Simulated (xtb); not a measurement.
# GFN2-xTB run of HfIF3 (SMILES [F][Hf]([F])([F])[I])


The calculation is run with xtb 6.7.1.

1 further run of the same task is left out (set aside as unsound or not needed).

### Step 1. The structure to begin with

The species is HfIF3 (5 atoms), meant as a singlet with charge 0. SMILES: `[F][Hf]([F])([F])[I]`. The shape comes from GFN2-xTB, which is rough for such elements, and wasn't checked as a minimum.

Bond lengths: F1–Hf2 1.827 Å, Hf2–F3 1.827 Å, Hf2–F4 1.827 Å, Hf2–I5 2.667 Å. Angles: F1–Hf2–F3 109.1°, F1–Hf2–F4 109.1°, F1–Hf2–I5 109.8°, F3–Hf2–F4 109.2°, F3–Hf2–I5 109.8°, F4–Hf2–I5 109.8°.

### Step 2. A single-point energy at GFN2-xTB

The input, .CHRG:

```
0
```

The input, .UHF:

```
0
```

The input, coord:

```
$coord
     -1.466918801502     -0.453515372649      3.220433467065  f
     -0.022997966937     -0.292548501353      0.088779333335  hf
      3.114911160266     -1.726264814846      0.213841408263  f
     -1.980206211473     -2.044343516143     -2.151585473715  f
      0.355211819646      4.516672204991     -1.371468734947  i
$end
```

On the command line:

```
$ xtb coord --gfn 2 --sp | tee coord.out
```

The program printed:

```text
* xtb version 6.7.1
[...]
          :  # basis functions                  32          :
[...]
          :  # electrons                        32          :
[...]
          :  Hamiltonian                  GFN2-xTB          :
[...]
          :  net charge                          0          :
          :  unpaired electrons                  0          :
[...]
   *** convergence criteria satisfied after 31 iterations ***
[...]
         ::                     SUMMARY                     ::
         :::::::::::::::::::::::::::::::::::::::::::::::::::::
         :: total energy             -19.853009480300 Eh    ::
         :: gradient norm              0.000028902169 Eh/a0 ::
         :: HOMO-LUMO gap              4.943930383970 eV    ::
         ::.................................................::
         :: SCC energy               -19.890661664401 Eh    ::
         :: -> isotropic ES            0.013370128481 Eh    ::
         :: -> anisotropic ES         -0.014349909030 Eh    ::
         :: -> anisotropic XC         -0.026498594523 Eh    ::
         :: -> dispersion             -0.002798546629 Eh    ::
         :: repulsion energy           0.037652184101 Eh    ::
         :: add. restraining           0.000000000000 Eh    ::
         :: total charge              -0.000000000000 e     ::
         :::::::::::::::::::::::::::::::::::::::::::::::::::::
[...]
        16        2.0000           -0.4917164             -13.3803 (HOMO)
        17                         -0.3100303              -8.4364 (LUMO)
[...]
     #   Z          covCN         q      C6AA      α(0)
     1   9 f        0.638    -0.408    13.655     4.361
     2  72 hf       2.705     1.282   128.230    24.538
     3   9 f        0.638    -0.408    13.655     4.361
     4   9 f        0.638    -0.408    13.655     4.361
     5  53 i        0.792    -0.058   375.712    33.462
[...]
     #   Z sym  total        # sym  WBO       # sym  WBO       # sym  WBO
 ---------------------------------------------------------------------------
     1   9 f    1.012 --     2 hf   0.839
     2  72 hf   3.664 --     5 i    1.146     3 f    0.839     1 f    0.839
                             4 f    0.839
     3   9 f    1.012 --     2 hf   0.839
     4   9 f    1.012 --     2 hf   0.839
     5  53 i    1.341 --     2 hf   1.146
 ---------------------------------------------------------------------------
[...]
molecular dipole:
                 x           y           z       tot (Debye)
 q only:        0.086       1.088      -0.331
   full:       -0.108      -1.375       0.417       3.663
molecular quadrupole (traceless):
[...]
          | TOTAL ENERGY              -19.853009480300 Eh   |
          | GRADIENT NORM               0.000028902169 Eh/α |
          | HOMO-LUMO GAP               4.943930383970 eV   |
           -------------------------------------------------
[...]
```

Standard error:

```text
normal termination of xtb
```

It took 0.029 s on 1 thread of Intel Xeon 6975P-C (Granite Rapids), shared host.

### Step 3. The energy at GFN2-xTB (ddCOSMO acetone)

.CHRG is that of step 2.

.UHF is that of step 2.

The input, mol.coord:

```
$coord
     -1.466918801502     -0.453515372649      3.220433467065  f
     -0.022997966937     -0.292548501353      0.088779333335  hf
      3.114911160266     -1.726264814846      0.213841408263  f
     -1.980206211473     -2.044343516143     -2.151585473715  f
      0.355211819646      4.516672204991     -1.371468734947  i
$end
```

On the command line:

```
$ xtb mol.coord --cosmo acetone > out.txt 2> xtb.err
```

The program printed (excerpt; [...] marks lines left out):

```text
* xtb version 6.7.1
[...]
      * Solvation model:               COSMO
        Solvent                        acetone
[...]
        Solvent mass                       5.8080E+01 g/mol
[...]
          :  # basis functions                  32          :
[...]
          :  # electrons                        32          :
[...]
          :  Hamiltonian                  GFN2-xTB          :
[...]
          :  net charge                          0          :
          :  unpaired electrons                  0          :
[...]
   *** convergence criteria satisfied after 18 iterations ***
[...]
         ::                     SUMMARY                     ::
         :::::::::::::::::::::::::::::::::::::::::::::::::::::
         :: total energy             -19.883369895365 Eh    ::
         :: total w/o Gsasa/hb       -19.866065873048 Eh    ::
         :: gradient norm              0.014735864992 Eh/a0 ::
         :: HOMO-LUMO gap              4.883672217297 eV    ::
         ::.................................................::
         :: SCC energy               -19.921022079466 Eh    ::
         :: -> isotropic ES            0.022987554631 Eh    ::
         :: -> anisotropic ES         -0.018501013739 Eh    ::
         :: -> anisotropic XC         -0.030506927364 Eh    ::
         :: -> dispersion             -0.002821778274 Eh    ::
         :: -> Gsolv                  -0.031602203829 Eh    ::
         ::    -> Gelec               -0.014298181513 Eh    ::
         ::    -> Gsasa               -0.017304022317 Eh    ::
         ::    -> Ghb                  0.000000000000 Eh    ::
         ::    -> Gshift               0.000000000000 Eh    ::
[...]
        16        2.0000           -0.4709797             -12.8160 (HOMO)
        17                         -0.2915081              -7.9323 (LUMO)
[...]
molecular dipole:
                 x           y           z       tot (Debye)
 q only:        0.112       1.421      -0.432
   full:       -0.100      -1.275       0.387       3.397
molecular quadrupole (traceless):
[...]
          | TOTAL ENERGY              -19.883369895365 Eh   |
          | GRADIENT NORM               0.014735864992 Eh/α |
          | HOMO-LUMO GAP               4.883672217297 eV   |
           -------------------------------------------------
[...]
```

Standard error:

```text
normal termination of xtb
```

Run time: 0.054 s. Hardware: 1 thread of Intel Xeon 6975P-C (Granite Rapids), shared host.

### Step 4. Results

Level: GFN2-xTB.

| quantity | value |
| --- | --- |
| gas phase: total energy | -19.85301 Eh |
| gas phase: dipole moment | 3.66 D |
| gas phase: HOMO energy | -13.38 eV |
| gas phase: LUMO energy | -8.44 eV |
| gas phase: HOMO–LUMO gap | 4.94 eV |
| gas phase: dispersion energy | -7.35 kJ/mol |
| gas phase: mean polarisability (D4 model) | 71.1 bohr³ |
| ddCOSMO, acetone: total energy | -19.88337 Eh |
| ddCOSMO, acetone: dipole moment | 3.40 D |
| ddCOSMO, acetone: HOMO energy | -12.82 eV |
| ddCOSMO, acetone: LUMO energy | -7.93 eV |
| ddCOSMO, acetone: HOMO–LUMO gap | 4.88 eV |
| ddCOSMO, acetone: dispersion energy | -7.41 kJ/mol |
| ddCOSMO, acetone: solvent term in the energy | -83.0 kJ/mol |
| ddCOSMO, acetone: mean polarisability (D4 model) | 71.0 bohr³ |
| energy change from gas to solvent at fixed shape | -0.826 eV |

In words: The solvent model (ddCOSMO, acetone) lowers the energy by 0.83 eV (−19.1 kcal/mol) at the same shape. Mulliken charges (gas phase) run from -0.41 on F4 to +1.28 on Hf2.
